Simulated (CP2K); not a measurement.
**CH5AlClFSSi (SMILES [F][Al]([Cl])[CH2]S[SiH3]) at MNDO**

What is the energy change on altering one bond length of CH5AlClFSSi at MNDO? Input form: an ASE script.

The results are computed with CP2K 2026.2.

4 further runs of the same task are left out: 1 that didn't finish, 3 set aside as unsound or not needed.

## (1) The molecule

The species is CH5AlClFSSi (11 atoms), meant as a singlet with charge 0. SMILES: `[F][Al]([Cl])[CH2]S[SiH3]`. The shape comes from a force field and isn't a relaxed structure. This is one conformer, not always the lowest.

Bond lengths: F1–Al2 1.790 Å, Al2–Cl3 2.178 Å, Al2–C4 1.991 Å, C4–S5 1.844 Å, S5–Si6 2.173 Å, C4–H7 1.136 Å, C4–H8 1.085 Å, Si6–H9 1.489 Å, Si6–H10 1.449 Å, Si6–H11 1.488 Å. Some angles: F1–Al2–Cl3 118.2°, F1–Al2–C4 124.3°, Cl3–Al2–C4 117.4°, Al2–C4–S5 109.9°, C4–S5–Si6 94.4°, Al2–C4–H7 105.4°, Al2–C4–H8 114.2°, S5–C4–H7 104.7°, S5–C4–H8 112.5°, S5–Si6–H9 110.4°.

## (2) Energy and gradient at MNDO

Input file molecule.xyz:

```xyz
11

F     -1.289600    -2.785800     1.421800
Al    -0.053500    -1.966900     0.419700
Cl     2.045200    -2.381600     0.829800
C     -0.463600    -0.631200    -0.999200
S     -1.486500     0.734400    -0.299400
Si     0.223500     1.909700     0.345900
H     -1.153600    -1.165500    -1.727000
H      0.408400    -0.265800    -1.531100
H     -0.229300     3.154800     1.026200
H      1.055800     2.222300    -0.798200
H      1.008500     1.118600     1.332100
```

Input file run.py:

```python
import numpy as np
from ase.io import read
from ase.calculators.cp2k import CP2K

atoms = read("molecule.xyz")
atoms.set_cell([13.5, 15.9, 13.1])
atoms.center()
cp2k_input = """
&FORCE_EVAL
   METHOD QUICKSTEP
   &DFT
      CHARGE 0
      MULTIPLICITY 1
      &QS
         METHOD MNDO
         EPS_DEFAULT 1.0E-10
         &SE
            &COULOMB
               CUTOFF [angstrom] 50
               RC_RANGE [angstrom] 0
            &END COULOMB
            &EXCHANGE
               CUTOFF [angstrom] 50
               RC_RANGE [angstrom] 0
            &END EXCHANGE
         &END SE
      &END QS
      &POISSON
         PERIODIC NONE
         POISSON_SOLVER ANALYTIC
      &END POISSON
      &SCF
         SCF_GUESS ATOMIC
         EPS_SCF 1.0E-07
         MAX_SCF 40
         &OT ON
            MINIMIZER DIIS
            PRECONDITIONER FULL_SINGLE_INVERSE
         &END OT
         &OUTER_SCF
            EPS_SCF 1.0E-07
            MAX_SCF 8
         &END OUTER_SCF
      &END SCF
      &PRINT
         &MOMENTS
            PERIODIC F
            REFERENCE COM
            MAX_MOMENT 1
         &END MOMENTS
         &MO_CUBES
            NLUMO 3
            NHOMO -1
            WRITE_CUBE F
         &END MO_CUBES
         &HIRSHFELD OFF
         &END HIRSHFELD
      &END PRINT
   &END DFT
   &SUBSYS
   &END SUBSYS
&END FORCE_EVAL
"""
calculator = CP2K(command="cp2k.psmp -s", label="run", inp=cp2k_input, basis_set=None, basis_set_file=None, potential_file=None, pseudo_potential=None, xc=None, cutoff=None, max_scf=None, charge=None, uks=False,
            force_eval_method=None, print_level="LOW", poisson_solver=None, stress_tensor=False)
atoms.calc = calculator
e = atoms.get_potential_energy()
f = atoms.get_forces()
print(f"energy = {e:.6f} eV")
print("forces (eV/angstrom):")
for s, v in zip(atoms.get_chemical_symbols(), f):
    print(f"{s:2s} {v[0]:10.5f} {v[1]:10.5f} {v[2]:10.5f}")
```

Launch:

```console
$ OMP_NUM_THREADS=1 python run.py
```

The log of the run:

```text
energy = -1400.107763 eV
forces (eV/angstrom):
F     3.84402    2.44008   -3.09395
Al   -2.80832   -0.97586    1.54999
Cl   -1.41207    0.17211   -0.21885
C    -3.06332   -0.49733    2.37211
S     3.77457   -1.55112   -0.77657
Si    0.11131    0.80594    0.93239
H     0.79839    0.55668    0.63772
H     0.29604    0.20267   -0.15387
H     0.50052   -1.73717   -1.01267
H    -0.90293   -0.32904    1.10896
H    -1.13823    0.91303   -1.34526
```

run.out:

```text
CP2K| version string:                                       CP2K version 2026.2
 CP2K| Input file name                                                   run.inp

 GLOBAL| Basis set file name                                           BASIS_SET
 GLOBAL| Potential file name                                           POTENTIAL
 GLOBAL| Coordinate file name                                      __STD_INPUT__
 GLOBAL| Method name                                                        CP2K
 GLOBAL| Project name                                                        run
 GLOBAL| Run type                                                   ENERGY_FORCE
 GLOBAL| FFT library                                                       FFTW3
 GLOBAL| Diagonalization library                                       ScaLAPACK
 GLOBAL| Global print level                                                  LOW
 GLOBAL| Total number of message passing processes                             1
 GLOBAL| Number of threads for this process                                    1
 GLOBAL| CPU model name           Intel(R) Xeon(R) Platinum 8259CL CPU @ 2.50GHz

 GENERATE|  Preliminary Number of Bonds generated:                             0
 GENERATE|  Achieved consistency in connectivity generation.

 *** WARNING in qs_kind_types.F:2264 :: Information provided in the input ***
[... 8 lines left out ...]
 *** WARNING in qs_kind_types.F:2264 :: Information provided in the input ***
[... 8 lines left out ...]
 *** WARNING in qs_kind_types.F:2264 :: Information provided in the input ***
[... 87 lines left out ...]
  Heat of formation [kcal/mol]:                              -118.15957487625727
[... 23 lines left out ...]
  *** SCF run converged in    18 steps ***
[... 11 lines left out ...]
  outer SCF iter =    2 RMS gradient =   0.85E-07 energy =        -51.4530157922
[... 3 lines left out ...]
 SE_DIPOLE| Moment [a.u.]          -0.40361151      -0.67989322       0.69545769
[... 3 lines left out ...]
 *** WARNING in qs_scf_post_se.F:140 :: Printing of MO cube files not ***
[... 28 lines left out ...]
 -------------------------------------------------------------------------------
```

Wall time 4.2 s (1 thread of Intel Xeon Platinum 8259CL at 2.50GHz (Skylake/Cascade Lake), shared host); peak memory 0.18 GiB.

## (3) The distorted shape

Input file molecule.xyz:

```xyz
11

F     -1.499512    -2.744322     1.380782
Al    -0.263412    -1.925422     0.378682
Cl     2.045200    -2.381600     0.829800
C     -0.673512    -0.589722    -1.040218
S     -1.696412     0.775878    -0.340418
Si     0.013588     1.951178     0.304882
H     -1.363512    -1.124022    -1.768018
H      0.198488    -0.224322    -1.572118
H     -0.439212     3.196278     0.985182
H      0.845888     2.263778    -0.839218
H      0.798588     1.160078     1.291082
```

Input file run.py:

```python
import numpy as np
from ase.io import read
from ase.calculators.cp2k import CP2K

atoms = read("molecule.xyz")
atoms.set_cell([13.7, 15.9, 13.1])
atoms.center()
template = """
&FORCE_EVAL
 METHOD QUICKSTEP
 &DFT
  &QS
   METHOD MNDO
   EPS_DEFAULT 1.0E-10
   &SE
    &COULOMB
     CUTOFF [angstrom] 50
     RC_RANGE [angstrom] 0
    &END COULOMB
    &EXCHANGE
     CUTOFF [angstrom] 50
     RC_RANGE [angstrom] 0
    &END EXCHANGE
   &END SE
  &END QS
  &POISSON
   PERIODIC NONE
   POISSON_SOLVER ANALYTIC
  &END POISSON
  &SCF
   SCF_GUESS ATOMIC
   EPS_SCF 1.0E-07
   MAX_SCF 40
   &OT
    MINIMIZER DIIS
    PRECONDITIONER FULL_SINGLE_INVERSE
   &END OT
   &OUTER_SCF
    EPS_SCF 1.0E-07
    MAX_SCF 8
   &END OUTER_SCF
  &END SCF
  &PRINT
   &MOMENTS
    PERIODIC F
    REFERENCE COM
    MAX_MOMENT 1
   &END MOMENTS
   &MO_CUBES
    NLUMO 3
    NHOMO -1
    WRITE_CUBE F
   &END MO_CUBES
   &HIRSHFELD OFF
   &END HIRSHFELD
  &END PRINT
 &END DFT
 &SUBSYS
 &END SUBSYS
&END FORCE_EVAL
"""
calculator = CP2K(command="cp2k.psmp -s", label="qs", inp=template, basis_set=None, basis_set_file=None, potential_file=None, pseudo_potential=None, xc=None, cutoff=None, max_scf=None, charge=None, uks=False,
            force_eval_method=None, print_level="LOW", poisson_solver=None, stress_tensor=False)
atoms.calc = calculator
e = atoms.get_potential_energy()
f = atoms.get_forces()
print(f"energy = {e:.6f} eV")
print("forces (eV/angstrom):")
for s, v in zip(atoms.get_chemical_symbols(), f):
    print(f"{s:2s} {v[0]:10.5f} {v[1]:10.5f} {v[2]:10.5f}")
```

Launch:

```console
$ OMP_NUM_THREADS=1 python run.py
```

The log of the run:

```text
energy = -1399.576818 eV
forces (eV/angstrom):
F     3.99168    2.47191   -3.13506
Al   -1.40583   -1.33128    1.90286
Cl   -3.06939    0.52766   -0.55862
C    -2.97791   -0.47921    2.37924
S     3.77131   -1.59672   -0.77368
Si    0.16650    0.85271    0.94738
H     0.80045    0.54097    0.64890
H     0.30089    0.19394   -0.15108
H     0.49338   -1.74374   -1.01571
H    -0.91448   -0.33523    1.10689
H    -1.15660    0.89901   -1.35112
```

qs.out:

```text
CP2K| version string:                                       CP2K version 2026.2
 CP2K| Input file name                                                    qs.inp

 GLOBAL| Basis set file name                                           BASIS_SET
 GLOBAL| Potential file name                                           POTENTIAL
 GLOBAL| Coordinate file name                                      __STD_INPUT__
 GLOBAL| Method name                                                        CP2K
 GLOBAL| Project name                                                         qs
 GLOBAL| Run type                                                   ENERGY_FORCE
 GLOBAL| FFT library                                                       FFTW3
 GLOBAL| Diagonalization library                                       ScaLAPACK
 GLOBAL| Global print level                                                  LOW
 GLOBAL| Total number of message passing processes                             1
 GLOBAL| Number of threads for this process                                    1
 GLOBAL| CPU model name           Intel(R) Xeon(R) Platinum 8259CL CPU @ 2.50GHz

 GENERATE|  Preliminary Number of Bonds generated:                             0
 GENERATE|  Achieved consistency in connectivity generation.

 *** WARNING in qs_kind_types.F:2264 :: Information provided in the input ***
[... 8 lines left out ...]
 *** WARNING in qs_kind_types.F:2264 :: Information provided in the input ***
[... 8 lines left out ...]
 *** WARNING in qs_kind_types.F:2264 :: Information provided in the input ***
[... 87 lines left out ...]
  Heat of formation [kcal/mol]:                              -105.88327514214627
[... 23 lines left out ...]
  *** SCF run converged in    18 steps ***
[... 11 lines left out ...]
  outer SCF iter =    2 RMS gradient =   0.85E-07 energy =        -51.4335039004
[... 3 lines left out ...]
 SE_DIPOLE| Moment [a.u.]           0.00959814      -0.80949628       0.78124436
[... 3 lines left out ...]
 *** WARNING in qs_scf_post_se.F:140 :: Printing of MO cube files not ***
[... 28 lines left out ...]
 -------------------------------------------------------------------------------
```

Run time: 4.2 s. Hardware: 1 thread of Intel Xeon Platinum 8259CL at 2.50GHz (Skylake/Cascade Lake), shared host; peak memory 0.18 GiB.

## (4) What came out

Level: MNDO.

| quantity | value |
| --- | --- |
| first shape: total energy | -51.45302 Eh |
| first shape: dipole moment | 2.68 D |
| first shape: heat of formation | -118.3 kcal/mol |
| distorted shape: total energy | -51.43350 Eh |
| distorted shape: dipole moment | 2.86 D |
| distorted shape: heat of formation | -106.0 kcal/mol |
| energy change with the Al2–Cl3 bond stretched from 2.178 to 2.396 Å | 0.531 eV |

**Reading.** With the Al2–Cl3 bond stretched from 2.178 to 2.396 Å the energy rises by 0.53 eV (51.2 kJ/mol). The first shape isn't relaxed at this level, so the change isn't measured from a minimum.
